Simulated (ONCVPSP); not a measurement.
# Pseudopotential generation for californium: ONCV, PBEsol

Aim: build the potential from the settings below, then test how well it stands in for the atom: other configurations, scattering, ghost states and the plane-wave cutoff that it needs.

The numbers are computed with ONCVPSP 4.0.1 (PBEsol, scalar-relativistic, spin-unpolarised reference atom).

**1. The design**

Typed settings, in words:

* element: californium (Cf, Z = 98)
* type: optimised norm-conserving Vanderbilt (ONCV)
* frozen core: [Xe] 4f14 5d10
* valence charge: 20
* reference configuration: 5f10 6s2 6p6 7s0.5 (charge +1.5)
* partial waves: 6s+7s: rc 1.80 bohr, ncon 4, nbas 8, qcut 6.3 1/bohr, 2 projectors; 6p: rc 2.80 bohr, ncon 3, nbas 7, qcut 5.9 1/bohr, 3 projectors, debl 3.7 Ha; d scattering state at 0.47 Ha: rc 2.15 bohr, ncon 4, nbas 8, qcut 3.8 1/bohr, 2 projectors, debl 3 Ha; 5f: rc 1.25 bohr, ncon 3, nbas 8, qcut 13.3 1/bohr, 2 projectors, debl 0.8 Ha
* local potential: polynomial inside 1.00 bohr (lpopt 4, dvloc0 3 Ha)
* core correction: Teter function, fcfact 3.5, rcfact 1.4

An earlier all-electron run gives the scale for the radii.

All-electron outer shells of the reference configuration (PBEsol, scalar-relativistic, ld1.x):

```tsv
shell	level (eV)	outermost node (bohr)	outermost maximum (bohr)
6s	-66.80	0.69	1.18
6p	-34.59	0.79	1.44
5f	-14.43	0.38	0.87
7s	-12.23	1.55	3.01
6d	-9.66	0.94	2.20
7p	-7.39	1.99	4.12
```

**2. Generation**

Contents of Cf.dat:

```
# ATOM AND REFERENCE CONFIGURATION
# atsym  z   nc   nv     iexc    psfile
  Cf 98.00   13    4  -116133      upf
#
#   n    l    f
    1    0    2.00
    2    0    2.00
    2    1    6.00
    3    0    2.00
    3    1    6.00
    3    2   10.00
    4    0    2.00
    4    1    6.00
    4    2   10.00
    4    3   14.00
    5    0    2.00
    5    1    6.00
    5    2   10.00
    5    3   10.00
    6    0    2.00
    6    1    6.00
    7    0    0.50
#
# PSEUDOPOTENTIAL AND OPTIMIZATION
# lmax
    3
#
#   l,   rc,      ep,       ncon, nbas, qcut
    0    1.80    0.00    4    8    6.30
    1    2.80    0.00    3    7    5.90
    2    2.15    0.47    4    8    3.80
    3    1.25    0.00    3    8   13.30
#
# LOCAL POTENTIAL
# lloc, lpopt,  rc(5),   dvloc0
    4    4    1.00    3.00
#
# VANDERBILT-KLEINMAN-BYLANDER PROJECTORs
# l, nproj, debl
    0    2    1.70
    1    3    3.70
    2    2    3.00
    3    2    0.80
#
# MODEL CORE CHARGE
# icmod, fcfact, rcfact
    3    3.50    1.40
#
# LOG DERIVATIVE ANALYSIS
# epsh1, epsh2, depsh
   -4.00    5.00    0.02
#
# OUTPUT GRID
# rlmax, drl
    6.00    0.01
#
# TEST CONFIGURATIONS
# ncnf
    4
# nvcnf
#   n    l    f
    4
    5    3   10.00
    6    0    2.00
    6    1    6.00
    7    0    2.00
#
    4
    5    3   10.00
    6    0    2.00
    6    1    6.00
    7    0    1.00
#
    4
    5    3   10.00
    6    0    2.00
    6    1    6.00
    7    0    0.00
#
    4
    5    3    8.00
    6    0    2.00
    6    1    6.00
    7    0    0.00
#
```

Started as:

```sh
$ oncvpsp.x < Cf.dat > Cf.out
```

Output in Cf.out (without the consistency checks and plot data):

```text
ONCVPSP  (Optimized Norm-Conservinng Vanderbilt PSeudopotential)
scalar-relativistic version 4.0.1

#   n    l    f        energy (Ha)
    1    0    2.00    -4.9906946E+03
    2    0    2.00    -9.5671681E+02
    2    1    6.00    -7.7443310E+02
    3    0    2.00    -2.4660207E+02
    3    1    6.00    -1.9680637E+02
    3    2   10.00    -1.5809782E+02
    4    0    2.00    -6.5338234E+01
    4    1    6.00    -4.9136466E+01
    4    2   10.00    -3.4403665E+01
    4    3   14.00    -1.9310224E+01
    5    0    2.00    -1.5169641E+01
    5    1    6.00    -1.0010911E+01
    5    2   10.00    -5.0236690E+00
    5    3   10.00    -5.3024869E-01
    6    0    2.00    -2.4549828E+00
    6    1    6.00    -1.2710041E+00
    7    0    0.50    -4.4932482E-01

Reference configufation results
  iterations    31
  all-electron total energy (Ha)   -3.29375702D+04

Begin loop to  construct optimized pseudo wave functions
and semi-local pseudopoentials for all angular momenta

Calculating optimized projector #   1

 for l=   0

    Fraction of norm inside rc  0.884449
    Optimizing pswf for qcut=   6.30 a_B^-1,  ecut=  19.87 Ha
    Residual kinetic energy error=  2.94D-05 Ha

    Energy error per electron        Cutoff
         Ha          eV             Ha
         0.01000     0.27211       12.68
         0.00100     0.02721       15.89
         0.00010     0.00272       18.55
         0.00001     0.00027       35.88

Calculating optimized projector #   2

 for l=   0

    Fraction of norm inside rc  0.055858
    Optimizing pswf for qcut=   6.30 a_B^-1,  ecut=  19.87 Ha
    Residual kinetic energy error=  1.62D-05 Ha

    Energy error per electron        Cutoff
         Ha          eV             Ha
         0.01000     0.27211       10.69
         0.00100     0.02721       14.75
         0.00010     0.00272       17.74
         0.00001     0.00027       20.98

WARNING wellstate: moderately localized bound state found for n= 7 l=  1
WARNING scattering state with energy  0.05000000
WARNING will be used for the first projector

   Wellstate for l =  1  n =  8
     eigenvalue =   0.0500
     asymptotic potential =   0.5500
     half-point radius =  9.1888

   Wellstate for l =  1  n = 10
     eigenvalue =   3.7500
     asymptotic potential =   4.2500
     half-point radius =  4.5645

Calculating optimized projector #   1

 for l=   1

    Fraction of norm inside rc  0.963187
    Optimizing pswf for qcut=   5.90 a_B^-1,  ecut=  17.38 Ha
    Residual kinetic energy error=  5.93D-09 Ha

    Energy error per electron        Cutoff
         Ha          eV             Ha
         0.01000     0.27211        4.65
         0.00100     0.02721        6.06
         0.00010     0.00272        7.56
         0.00001     0.00027       11.82

Calculating optimized projector #   2

 for l=   1

    Fraction of norm inside rc  0.089906
    Optimizing pswf for qcut=   5.90 a_B^-1,  ecut=  17.38 Ha
    Residual kinetic energy error=  4.93D-09 Ha

    Energy error per electron        Cutoff
         Ha          eV             Ha
         0.01000     0.27211        3.62
         0.00100     0.02721        5.07
         0.00010     0.00272        7.52
         0.00001     0.00027       11.88

Calculating optimized projector #   3

 for l=   1

    Fraction of norm inside rc  0.119238
    Optimizing pswf for qcut=   5.90 a_B^-1,  ecut=  17.38 Ha
    Residual kinetic energy error=  1.72D-05 Ha

    Energy error per electron        Cutoff
         Ha          eV             Ha
         0.01000     0.27211        7.95
         0.00100     0.02721       11.10
         0.00010     0.00272       15.24
         0.00001     0.00027       20.71

WARNING wellstate: moderately localized bound state found for n= 6 l=  2
WARNING scattering state with energy  0.05000000
WARNING will be used for the first projector

   Wellstate for l =  2  n =  7
     eigenvalue =   0.0500
     asymptotic potential =   0.5500
     half-point radius =  7.0133

   Wellstate for l =  2  n =  9
     eigenvalue =   3.0500
     asymptotic potential =   3.5500
     half-point radius =  4.2900

Calculating optimized projector #   1

 for l=   2

    Fraction of norm inside rc  0.133586
    Optimizing pswf for qcut=   3.80 a_B^-1,  ecut=   7.21 Ha
    Residual kinetic energy error=  9.15D-05 Ha

    Energy error per electron        Cutoff
         Ha          eV             Ha
         0.01000     0.27211        4.05
         0.00100     0.02721        5.66
         0.00010     0.00272        7.44
         0.00001     0.00027       28.43

Calculating optimized projector #   2

 for l=   2

    Fraction of norm inside rc  0.082817
    Optimizing pswf for qcut=   3.80 a_B^-1,  ecut=   7.21 Ha
    Residual kinetic energy error=  3.26D-03 Ha

    Energy error per electron        Cutoff
         Ha          eV             Ha
         0.01000     0.27211        6.76
         0.00100     0.02721        8.44
         0.00010     0.00272       26.53
         0.00001     0.00027       59.12

   Wellstate for l =  3  n =  6
     eigenvalue =   0.2698
     asymptotic potential =   0.7698
     half-point radius =  4.9788

Calculating optimized projector #   1

 for l=   3

    Fraction of norm inside rc  0.641100
    Optimizing pswf for qcut=  13.29 a_B^-1,  ecut=  88.27 Ha
    Residual kinetic energy error=  9.00D-07 Ha

    Energy error per electron        Cutoff
         Ha          eV             Ha
         0.01000     0.27211       55.80
         0.00100     0.02721       66.53
         0.00010     0.00272       74.84
         0.00001     0.00027       81.38

Calculating optimized projector #   2

 for l=   3

    Fraction of norm inside rc  0.043295
    Optimizing pswf for qcut=  13.29 a_B^-1,  ecut=  88.27 Ha
    Residual kinetic energy error=  1.11D-07 Ha

    Energy error per electron        Cutoff
         Ha          eV             Ha
         0.01000     0.27211       42.58
         0.00100     0.02721       56.43
         0.00010     0.00272       67.37
         0.00001     0.00027       75.90

Construct Vanderbilt / Kleinmman-Bylander projectors

B matrix Hermiticity error, ll=   0
   1   2    2.6957E-04

  Orthonormal projector coefficients  1.4015E+01  1.6464E+00

B matrix Hermiticity error, ll=   1
   1   2   -9.4958E-05
   1   3   -4.5620E-04
   2   3   -1.2379E-04

  Orthonormal projector coefficients  1.1673E+01  1.9358E+00  1.4622E-01

B matrix Hermiticity error, ll=   2
   1   2   -1.2796E-04

  Orthonormal projector coefficients  7.9122E+00  8.7914E-01

B matrix Hermiticity error, ll=   3
   1   2    1.1502E-04

  Orthonormal projector coefficients -7.5070E+00 -1.4556E+00

Model core correction analysis
  based on d2Exc/dn_idn_j

d2excae - all-electron derivatives

   -1.494189D-02   -1.448135D-02   -1.097475D-02   -3.132600D-03
   -1.448121D-02   -2.075885D-02   -1.648488D-02   -1.890220D-03
   -1.097457D-02   -1.648482D-02   -1.912241D-02   -5.857996D-03
   -3.132851D-03   -1.889025D-03   -5.854717D-03   -4.372915D-02

d2excps - pseudofunction derivatives with no core correction

   -2.655626D-02   -2.160796D-02   -1.558351D-02   -3.889854D-03
   -2.160794D-02   -2.409402D-02   -1.850763D-02   -2.191621D-03
   -1.558349D-02   -1.850769D-02   -1.888948D-02   -6.144072D-03
   -3.890124D-03   -2.190427D-03   -6.140767D-03   -4.379787D-02

rms 2nd derivative error    4.328779E-03

rmatch, rhocmatch    0.9644   15.2885

Teter function model core charge with specified parameters

d2excps - pseudofunction derivatives with core correction

   -1.851544D-02   -1.663082D-02   -1.276998D-02   -3.377637D-03
   -1.663073D-02   -1.991683D-02   -1.610706D-02   -1.839903D-03
   -1.276985D-02   -1.610702D-02   -1.751688D-02   -5.954581D-03
   -3.377880D-03   -1.838695D-03   -5.951286D-03   -4.374971D-02

rms 2nd derivative error    1.418036E-03

Pseudoatom total energy -127.316531

Diagnostic tests using Vanderbilt-Kleinman-Bylander pseudopotentials
  1 or more projectors used as specified by nproj input data

   l    rcore       rmatch      e in        delta e   norm test  slope test

   0   1.8073021   1.8621757  -2.4549828   0.0000067   1.0002202   1.0002256
   0   1.8073021   1.8621757  -0.4493248   0.0000052   1.0000555   1.0000457

   1   2.8137229   2.8991536  -1.2710041  -0.0000003   1.0001135   1.0001109
   1   2.8137229   2.8991536   0.0500000   0.0000097   1.0001166   1.0001166
   1   2.8137229   2.8991536   3.7500000   0.0001079   1.0003373   1.0003373

   2   2.1625700   2.2282303   0.0500000   0.0000033   1.0000984   1.0000984
   2   2.1625700   2.2282303   3.0500000   0.0000698   1.0003844   1.0003844

   3   1.2547405   1.2928372  -0.5302487  -0.0000213   1.0002502   1.0001676
   3   1.2547405   1.2928372   0.2697513  -0.0000641   1.0004895   1.0004895

 Testing for bound ghosts
   n   l    E NL Schr. Eq   E Basis Diag.   E Cutoff

       0                       -3.478753     80.76  WARNING - GHOST(-)
   1   0       -2.454976       -2.454967     80.76
   2   0       -0.449320       -0.400680     80.76

   2   1       -1.271004       -1.270950     38.53

   3   2       -0.355251       -0.348619     73.82

   4   3       -0.530270       -0.524230    246.77

 Testing for highly-localized positive-energy ghosts
       l    <radius>/rc     E Basis Diag.   E Cutoff

       1        0.521778        4.347130     38.53  WARNING - GHOST(+)

       2        0.648631        5.726955     73.82  WARNING - GHOST(+)

Test configuration 0

   n   l     f        eae           eps        diff
   1   0  2.0000-4990.69458515
   2   0  2.0000 -956.71681132
   2   1  6.0000 -774.43309507
   3   0  2.0000 -246.60206660
   3   1  6.0000 -196.80637374
   3   2 10.0000 -158.09782381
   4   0  2.0000  -65.33823401
   4   1  6.0000  -49.13646567
   4   2 10.0000  -34.40366458
   4   3 14.0000  -19.31022420
   5   0  2.0000  -15.16964072
   5   1  6.0000  -10.01091133
   5   2 10.0000   -5.02366899
   5   3 10.0000   -0.53024869   -0.53026995   -2.13D-05
   6   0  2.0000   -2.45498281   -2.45497607    6.74D-06
   6   1  6.0000   -1.27100411   -1.27100442   -3.10D-07
   7   0  0.5000   -0.44932482   -0.44931966    5.16D-06

    Total energies and differences
      AE_ref= -3.29375702D+04  AE_tst= -3.29375702D+04  dif=  0.00D+00
      PS_ref= -1.27316531D+02  PS_tst= -1.27316531D+02  dif=  1.31D-12
      PSP excitation error= -1.31D-12

Test configuration 1

   n   l     f        eae           eps        diff
   1   0  2.0000-4990.31391204
   2   0  2.0000 -956.33777242
   2   1  6.0000 -774.05402906
   3   0  2.0000 -246.22445832
   3   1  6.0000 -196.42877487
   3   2 10.0000 -157.72018326
   4   0  2.0000  -64.96040463
   4   1  6.0000  -48.75860106
   4   2 10.0000  -34.02581310
   4   3 14.0000  -18.93252619
   5   0  2.0000  -14.79164320
   5   1  6.0000   -9.63257085
   5   2 10.0000   -4.64467314
   5   3 10.0000   -0.15033682   -0.15037313   -3.63D-05
   6   0  2.0000   -2.07189639   -2.07190092   -4.53D-06
   6   1  6.0000   -0.88910402   -0.88938769   -2.84D-04
   7   0  2.0000   -0.14709584   -0.14708506    1.08D-05

    Total energies and differences
      AE_ref= -3.29375702D+04  AE_tst= -3.29380111D+04  dif= -4.41D-01
      PS_ref= -1.27316531D+02  PS_tst= -1.27757838D+02  dif= -4.41D-01
      PSP excitation error=  3.23D-04

Test configuration 2

   n   l     f        eae           eps        diff
   1   0  2.0000-4990.55794299
   2   0  2.0000 -956.58085588
   2   1  6.0000 -774.29712975
   3   0  2.0000 -246.46670416
   3   1  6.0000 -196.67101558
   3   2 10.0000 -157.96244831
   4   0  2.0000  -65.20278365
   4   1  6.0000  -49.00100196
   4   2 10.0000  -34.26820697
   4   3 14.0000  -19.17482973
   5   0  2.0000  -15.03413590
   5   1  6.0000   -9.87527267
   5   2 10.0000   -4.88777592
   5   3 10.0000   -0.39412557   -0.39416036   -3.48D-05
   6   0  2.0000   -2.31756154   -2.31756362   -2.08D-06
   6   1  6.0000   -1.13438477   -1.13449960   -1.15D-04
   7   0  1.0000   -0.34345723   -0.34344733    9.90D-06

    Total energies and differences
      AE_ref= -3.29375702D+04  AE_tst= -3.29377680D+04  dif= -1.98D-01
      PS_ref= -1.27316531D+02  PS_tst= -1.27514518D+02  dif= -1.98D-01
      PSP excitation error=  1.44D-04

Test configuration 3

   n   l     f        eae           eps        diff
   1   0  2.0000-4990.83965396
   2   0  2.0000 -956.86105625
   2   1  6.0000 -774.57734998
   3   0  2.0000 -246.74560870
   3   1  6.0000 -196.94991037
   3   2 10.0000 -158.24138098
   4   0  2.0000  -65.48187801
   4   1  6.0000  -49.28012435
   4   2 10.0000  -34.54731541
   4   3 14.0000  -19.45380052
   5   0  2.0000  -15.31333573
   5   1  6.0000  -10.15475671
   5   2 10.0000   -5.16779765
   5   3 10.0000   -0.67445163   -0.67444007    1.16D-05
   6   0  2.0000   -2.60068103   -2.60065165    2.94D-05
   6   1  6.0000   -1.41528223   -1.41514262    1.40D-04

    Total energies and differences
      AE_ref= -3.29375702D+04  AE_tst= -3.29373181D+04  dif=  2.52D-01
      PS_ref= -1.27316531D+02  PS_tst= -1.27064307D+02  dif=  2.52D-01
      PSP excitation error= -1.77D-04

Test configuration 4

   n   l     f        eae           eps        diff
   1   0  2.0000-4992.05226146
   2   0  2.0000 -958.09321767
   2   1  6.0000 -775.80857725
   3   0  2.0000 -247.99817040
   3   1  6.0000 -198.20244210
   3   2 10.0000 -159.49334388
   4   0  2.0000  -66.72929708
   4   1  6.0000  -50.52642063
   4   2 10.0000  -35.79346905
   4   3 14.0000  -20.70237401
   5   0  2.0000  -16.55035340
   5   1  6.0000  -11.38268926
   5   2 10.0000   -6.37777851
   5   3  8.0000   -1.79940714   -1.79606233    3.34D-03
   6   0  2.0000   -3.68442598   -3.68273681    1.69D-03
   6   1  6.0000   -2.40880767   -2.41565391   -6.85D-03

    Total energies and differences
      AE_ref= -3.29375702D+04  AE_tst= -3.29348788D+04  dif=  2.69D+00
      PS_ref= -1.27316531D+02  PS_tst= -1.24631713D+02  dif=  2.68D+00
      PSP excitation error=  6.56D-03
```

Run time: 9 s. Hardware: 1 thread, shared host.

The projector energies used in the p channel were -1.271, 0.050, 3.750 Ha; the program set a typed value aside. The projector energies used in the d channel were 0.050, 3.050 Ha; the program set a typed value aside.

All-electron and pseudo partial waves u(r) = r·R(r), from the program's wave files:

```csv
r (bohr),6p AE,6p PS
0.140,-0.0911,0.0214
0.280,0.2771,0.0830
0.420,-0.2697,0.1784
0.560,-0.4759,0.2976
0.700,-0.2406,0.4283
0.840,0.1448,0.5574
0.980,0.4903,0.6729
1.120,0.7305,0.7647
1.260,0.8652,0.8265
1.400,0.9161,0.8554
1.540,0.9082,0.8526
1.680,0.8627,0.8224
1.820,0.7957,0.7709
1.960,0.7183,0.7053
2.100,0.6381,0.6324
2.240,0.5599,0.5579
2.380,0.4864,0.4859
2.520,0.4192,0.4191
2.660,0.3590,0.3589
2.800,0.3057,0.3057
2.940,0.2592,0.2592
3.080,0.2190,0.2189
3.220,0.1844,0.1843
3.360,0.1548,0.1548
3.500,0.1296,0.1296
3.640,0.1083,0.1083
```

Densities times 4π (e/bohr³); a dash where the program caps the true core:

| r (bohr) | pseudo valence | true core | model core |
| --- | --- | --- | --- |
| 0.140 | 0.2119 | – | 51.72 |
| 0.420 | 8.245 | – | 39.29 |
| 0.700 | 21.37 | 73.56 | 22.33 |
| 0.980 | 14.7 | 13.79 | 9.157 |
| 1.260 | 8.015 | 1.98 | 2.513 |
| 1.540 | 4.126 | 0.2725 | 0.389 |
| 1.820 | 2.006 | 0.03797 | 0.01896 |
| 2.100 | 0.941 | 0.005402 | 0.0004301 |
| 2.380 | 0.437 | 0.0007834 | 0.0007469 |
| 2.660 | 0.2077 | 0.0001156 | 7.234e-06 |
| 2.940 | 0.1037 | 1.729e-05 | 5.097e-05 |
| 3.220 | 0.05509 | 2.636e-06 | 1.003e-05 |
| 3.500 | 0.03108 | 4e-07 | 2.79e-06 |

**3. Transferability, from the output's test configurations**

Excitation and ionisation energies from 5f10 6s2 6p6 7s0.5, with the error of the potential.

```tsv
valence configuration	charge	ΔE all-electron (eV)	error AE − PS (meV)
5f10 6s2 6p6 7s2	0	-12.000	+8.8
5f10 6s2 6p6 7s1	+1	-5.384	+3.9
5f10 6s2 6p6 7s0	+2	6.859	-4.8
5f8 6s2 6p6 7s0	+4	73.236	+179
```

**4. Scattering by logarithmic derivatives**

Taken from the files of the generation run. The phase is arctan(r·R′/R) of the radial function R, unwrapped, with energies in Ha. A pole is an energy at which the radial function vanishes at the test radius. The pseudo phase is shifted by a multiple of π to meet the all-electron one at the reference energy. Levels narrower than the energy grid can be missing from the poles. Where the grid stepped over a known ghost or core level, its pole and its step of π were put in at the level's energy. The last column is the largest difference on the grid between −0.5 and +0.5 Ha.

| channel | radius (bohr) | reference (Ha) | poles AE | poles PS | window around the reference with phases within 0.05 rad (Ha) | largest difference near zero (rad) |
| --- | --- | --- | --- | --- | --- | --- |
| s | 1.83 | -0.45 | -1.72 | -3.48, -1.72 | above -3.5 | 0.000 |
| p | 2.85 | -1.27 | -1.16, 1.96 | -1.16, 1.96 | below 4.3 | 0.000 |
| d | 2.19 | 0.05 | 1.22 | 1.22 | the whole range | 0.001 |
| f | 1.27 | -0.53 | 1.47 | 1.47 | the whole range | 0.000 |

Phases (rad) along the scan:

| E (Ha) | d AE | d PS | f AE | f PS |
| --- | --- | --- | --- | --- |
| -3.98 | 1.356 | 1.353 | 1.087 | 1.087 |
| -3.50 | 1.333 | 1.331 | 1.012 | 1.012 |
| -3.02 | 1.303 | 1.301 | 0.899 | 0.899 |
| -2.54 | 1.260 | 1.258 | 0.714 | 0.714 |
| -2.06 | 1.191 | 1.189 | 0.388 | 0.388 |
| -1.58 | 1.064 | 1.061 | -0.146 | -0.146 |
| -1.10 | 0.756 | 0.752 | -0.707 | -0.707 |
| -0.62 | -0.177 | -0.181 | -1.067 | -1.067 |
| -0.14 | -1.070 | -1.070 | -1.272 | -1.272 |
| 0.34 | -1.366 | -1.367 | -1.399 | -1.399 |
| 0.82 | -1.499 | -1.499 | -1.486 | -1.486 |
| 1.30 | -1.583 | -1.584 | -1.551 | -1.551 |
| 1.78 | -1.654 | -1.654 | -1.605 | -1.605 |
| 2.26 | -1.732 | -1.733 | -1.653 | -1.653 |
| 2.74 | -1.850 | -1.850 | -1.698 | -1.698 |
| 3.22 | -2.114 | -2.115 | -1.744 | -1.744 |
| 3.70 | -3.069 | -3.093 | -1.794 | -1.794 |
| 4.18 | -4.124 | -4.158 | -1.852 | -1.852 |
| 4.66 | -4.413 | -4.448 | -1.924 | -1.924 |

**5. Plane-wave cutoff and ghosts**

Read off the output, the cutoffs (Ha) at which the residual kinetic energy of the hardest occupied pseudo-wave falls to 1 and 0.1 mHa per electron: 67 Ha and 75 Ha.

The program's own ghost test: GHOST(-) flagged for s at -94.7 eV; GHOST(+) flagged for p at 118.3 eV, d at 155.8 eV.

Cutoff (Ha) at which the first wave of each channel reaches a given error (Ha per electron):

| error | s | p | d | f |
| --- | --- | --- | --- | --- |
| 1.0e-02 | 12.7 | 4.6 | 4.0 | 55.8 |
| 3.2e-03 | 14.4 | 5.3 | 4.9 | 61.2 |
| 1.0e-03 | 15.9 | 6.1 | 5.7 | 66.5 |
| 3.2e-04 | 17.1 | 6.8 | 6.5 | 71.0 |
| 1.0e-04 | 18.5 | 7.6 | 7.4 | 74.8 |
| 3.2e-05 | 20.4 | 10.3 | 11.3 | 78.4 |
| 1.0e-05 | 35.9 | 11.8 | 28.4 | 81.4 |

**6. Outcome**

| quantity | value |
| --- | --- |
| cutoffs for 1 and 0.1 mHa per electron, occupied waves | 67 Ha and 75 Ha |
| bound ghosts | s at -94.66 eV |
| GHOST(+) flags | p at 118 eV, d at 156 eV |
| largest test error (AE − PS) | +179 meV, for 5f8 6s2 6p6 7s0 |
| largest phase difference near zero energy, channels read | 0.001 rad |
| rms error of d²Exc/dn², without and with the model core | 4.33 and 1.42 mHa |
| projector energies reset by the program | p: -1.271, 0.050, 3.750 Ha; d: 0.050, 3.050 Ha |

In words: It has a bound ghost (s), a state that the atom doesn't have, and that rules the file out. By total energies transferability is fair for so large an energy: the largest error is 179 meV on 73.2 eV, for 5f8 6s2 6p6 7s0. That test lies far up in energy; among those under 40 eV, nearer to bonding, the largest error is 8.8 meV. By its cutoff, 67 Ha for the looser tolerance, it is very hard. At the looser tolerance the 5f wave is the slowest; 6s needs 16 Ha. Near zero energy the phases of the channels with partial waves agree within 0.001 rad. The pseudo curves have a pole with no partner nearby in the atom's: s at -3.48 Ha. The program also flags highly localised states, GHOST(+) (p, d).
